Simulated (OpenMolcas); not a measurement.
# SbBr3 (antimony bromide), step by step

We compute the energy (HF/ANO-RCC-MB), then the excited states (CASSCF(4,4)/ANO-RCC-VDZP), then the excited states (CASPT2(4,4)/ANO-RCC-VDZP) of SbBr3 (antimony bromide). 

The calculation is run with OpenMolcas 26.06.

## Step 1: The structure to begin with

The species is SbBr3 (4 atoms), meant as a singlet with charge 0. SMILES: `[Br][Sb]([Br])[Br]`. The shape comes from GFN2-xTB, which is rough for such elements, and wasn't checked as a minimum.

Bond lengths: Br1–Sb2 2.552 Å, Sb2–Br3 2.553 Å, Sb2–Br4 2.549 Å. Angles: Br1–Sb2–Br3 95.9°, Br1–Sb2–Br4 96.0°, Br3–Sb2–Br4 95.8°.

## Step 2: The energy at HF/ANO-RCC-MB (DKH2) (run 1)

File step1.inp:

```
&gateway
coord
4
bohr
Br     1.75394930     1.11816985     3.62821747
Sb    -1.73764097    -0.27561656     0.60705562
Br     0.77828370    -3.84500685    -1.44208780
Br    -0.79457314     3.00243466    -2.79318529
basis=ANO-RCC-MB
group=NoSym
&seward
&scf
prorbitals=1 1
```

The run is started by

```
$ export MOLCAS_MEM=1860
$ pymolcas step1.inp > step1.log
```

Output:

```text
--- Start Module: gateway ---
[...]
--- Stop Module: gateway /rc=_RC_ALL_IS_WELL_ ---
--- Start Module: seward ---
[...]
      Basis functions           81
--- Stop Module: seward /rc=_RC_ALL_IS_WELL_ ---
[...]
--- Start Module: scf ---
[...]
       Convergence after   9 Iterations
[...]
::    Total SCF energy                             -14289.4315574308
[...]
      Total spin, S                                     0.0000000000
[...]
      Total electronic charge=  156.000000
      Total            charge=   -0.000000
[...]
      Dipole Moment (debye):
      Origin of the operator (angstrom)=   -0.1079   -0.0171    0.0377
                   X= -3.0098E+00               Y= -4.6998E-01               Z=  1.0462E+00           Total=  3.2209E+00
      Quadrupole Moment (debye*angstrom):
[...]
--- Stop Module: scf /rc=_RC_ALL_IS_WELL_ ---
[...]
```

It took 27 s on 1 thread of Arm Neoverse V1, shared host; peak memory 0.46 GiB.

## Step 3: The excited states at CASSCF(4,4)/ANO-RCC-VDZP (DKH2, RICD fitting, 3 states averaged) (run 2)

File step2.input:

```
>>> EXPORT MOLCAS_PRINT=2

&GATEWAY
 Coord
 4
 bohr
 Br     1.75394930     1.11816985     3.62821747
 Sb    -1.73764097    -0.27561656     0.60705562
 Br     0.77828370    -3.84500685    -1.44208780
 Br    -0.79457314     3.00243466    -2.79318529
 Basis = ANO-RCC-MB
 Group = NoSym

&SEWARD

&RASSCF
 FileOrb = $CurrDir/step1.ScfOrb
 Spin = 1
 Nactel = 4 0 0
 Inactive = 76
 Ras2 = 4
 CIRoot = 3 3 1
 OrbListing = Nothing
>>> COPY $Project.RunFile RUNFIL1
>>> COPY $Project.RasOrb INPORB

&GATEWAY
 Coord
 4
 bohr
 Br     1.75394930     1.11816985     3.62821747
 Sb    -1.73764097    -0.27561656     0.60705562
 Br     0.77828370    -3.84500685    -1.44208780
 Br    -0.79457314     3.00243466    -2.79318529
 Basis = ANO-RCC-VDZP
 Group = NoSym
 RICD

&SEWARD
>>> COPY $Project.RunFile RUNFIL2

&EXPBAS

&RASSCF
 FileOrb = $Project.ExpOrb
 Spin = 1
 Nactel = 4 0 0
 Inactive = 76
 Ras2 = 4
 CIRoot = 3 3 1
 OrbListing = Nothing
 OrbAppear = Compact
```

The run is started by

```
$ export MOLCAS_MEM=1860
$ pymolcas step2.input > step2.log
```

Output:

```text
[...]
      Basis functions           81
[...]
      Number of active orbitals                  4
[...]
      Spin quantum number                      0.0
[...]
      Active orbitals                            4
[...]
      Number of CSFs                            20
[...]
      Number of root(s) required                 3
[...]
      Convergence after 45 iterations
[...]
      Natural orbitals and occupation numbers for root  1
      sym 1:   1.996415   1.995128   0.004719   0.003738
      Natural orbitals and occupation numbers for root  2
      sym 1:   1.433838   1.557256   0.441063   0.567843
      Natural orbitals and occupation numbers for root  3
      sym 1:   1.472682   1.526109   0.527318   0.473891
      ************************************************************************************************************************
      *                                                    Final results                                                     *
[...]
::    RASSCF root number  1 Total energy: -14289.42668379
::    RASSCF root number  2 Total energy: -14289.27225121
::    RASSCF root number  3 Total energy: -14289.26927520
[...]
      Basis functions          124
[...]
      Convergence after 29 iterations
[...]
      Natural orbitals and occupation numbers for root  1
      sym 1:   1.997846   1.996677   0.003072   0.002405
      Natural orbitals and occupation numbers for root  2
      sym 1:   1.439099   1.552407   0.446190   0.562304
      Natural orbitals and occupation numbers for root  3
      sym 1:   1.264743   1.738480   0.750428   0.246350
[...]
::    RASSCF root number  1 Total energy: -14289.54753960
::    RASSCF root number  2 Total energy: -14289.37153733
::    RASSCF root number  3 Total energy: -14289.36778528
[...]
      Total electronic charge=  156.000000
      Total            charge=   -0.000000
[...]
```

It took 91 s on 1 thread of Arm Neoverse V1, shared host; peak memory 0.46 GiB.

The roots found:

| excited state | energy (eV) |
| --- | --- |
| 1 | 4.789 |
| 2 | 4.891 |

## Step 4: The excited states at CASPT2(4,4)/ANO-RCC-VDZP (DKH2, RICD fitting, ipea shift 0.25 Eh, pt2 variant MS, 3 states averaged) (run 3)

File step3.inp:

```
&gateway
 coord
 4
 bohr
 Br     1.75394930     1.11816985     3.62821747
 Sb    -1.73764097    -0.27561656     0.60705562
 Br     0.77828370    -3.84500685    -1.44208780
 Br    -0.79457314     3.00243466    -2.79318529
 basis=ANO-RCC-VDZP
 group=NoSym
 ricd

&seward

&rasscf
 fileorb=$CurrDir/step2.RasOrb
 spin=1
 nactel=4 0 0
 inactive=76
 ras2=4
 ciroot=3 3 1
 orblisting=Nothing
 orbappear=Compact

&caspt2
 multistate=all
 imaginary=0.2

&rassi
 nrofjobiphs=1 all
 iphnames
 JOBMIX
 ejob
```

The run is started by

```
$ export MOLCAS_MEM=1860
$ pymolcas step3.inp > step3.log
```

Output:

```text
--- Start Module: gateway ---
[...]
      Basis functions          124
[...]
      Number of active orbitals                  4
[...]
      Spin quantum number                      0.0
[...]
      Active orbitals                            4
[...]
      Number of CSFs                            20
[...]
      Number of root(s) required                 3
[...]
      Convergence after  4 iterations
[...]
      printout of CI-coefficients larger than  0.05 for root  1
      energy=  -14289.547539
      conf/sym  1111     Coeff  Weight
             1  2200  -0.99627 0.99255
             3  2u0d   0.05569 0.00310
[...]
      Natural orbitals and occupation numbers for root  1
      sym 1:   1.997846   1.996677   0.003071   0.002405
      Natural orbitals and occupation numbers for root  2
      sym 1:   1.439198   1.552307   0.446288   0.562207
      Natural orbitals and occupation numbers for root  3
      sym 1:   1.264805   1.738415   0.750365   0.246414
      ************************************************************************************************************************
      *                                                    Final results                                                     *
[...]
::    RASSCF root number  1 Total energy: -14289.54753950
::    RASSCF root number  2 Total energy: -14289.37153733
[...]
      Dipole Moment (debye):
      Origin of the operator (angstrom)=   -0.1079   -0.0171    0.0377
                   X=  5.1194E-01               Y= -1.8870E+00               Z=  2.0864E+00           Total=  2.8594E+00
      Quadrupole Moment (debye*angstrom):
[...]
::    MS-CASPT2 Root  3     Total energy: -14290.15912557
[...]
::    RASSI State    1     Total energy:  -14290.32527070594006
::    RASSI State    2     Total energy:  -14290.16126733888086
::    RASSI State    3     Total energy:  -14290.15912557406773
[...]
```

It took 44 s on 1 thread of Arm Neoverse V1, shared host; peak memory 0.37 GiB.

The roots found:

| excited state | energy (eV) | strength |
| --- | --- | --- |
| 1 | 4.463 | 0.0004 |
| 2 | 4.521 | 0.0226 |

## Step 5: Summary of results

| quantity | value |
| --- | --- |
| run 1, HF/ANO-RCC-MB: total energy | -14289.43156 Eh |
| run 1, HF/ANO-RCC-MB: dipole moment | 3.22 D |
| run 1, HF/ANO-RCC-MB: HOMO energy | -10.96 eV |
| run 1, HF/ANO-RCC-MB: LUMO energy | -0.18 eV |
| run 1, HF/ANO-RCC-MB: HOMO–LUMO gap | 10.78 eV |
| run 2, CASSCF(4,4)/ANO-RCC-VDZP: energy of the lowest of 3 roots | -14289.54754 Eh |
| run 2, CASSCF(4,4)/ANO-RCC-VDZP: dipole moment (CASSCF density) | 4.78 D |
| run 2, CASSCF(4,4)/ANO-RCC-VDZP: lowest excitation energy within this active space | 4.79 eV |
| run 3, CASPT2(4,4)/ANO-RCC-VDZP: energy of the lowest of 3 roots | -14290.32527 Eh |
| run 3, CASPT2(4,4)/ANO-RCC-VDZP: dipole moment (CASSCF density) | 4.78 D |
| run 3, CASPT2(4,4)/ANO-RCC-VDZP: lowest excitation energy within this active space | 4.46 eV |

What this shows: The orbitals (run 2, CASSCF(4,4)/ANO-RCC-VDZP) are averaged over several states, so each root lies above its own optimum (it can stand above Hartree-Fock), and forces and dipoles share that bias. The orbitals (run 3, CASPT2(4,4)/ANO-RCC-VDZP) are averaged over several states, so each root lies above its own optimum (it can stand above Hartree-Fock), and forces and dipoles share that bias. The brightest of the 2 transitions from the ground state lies at 4.52 eV (274 nm, f = 0.023); the lowest, at 4.46 eV, has f = 0.000.
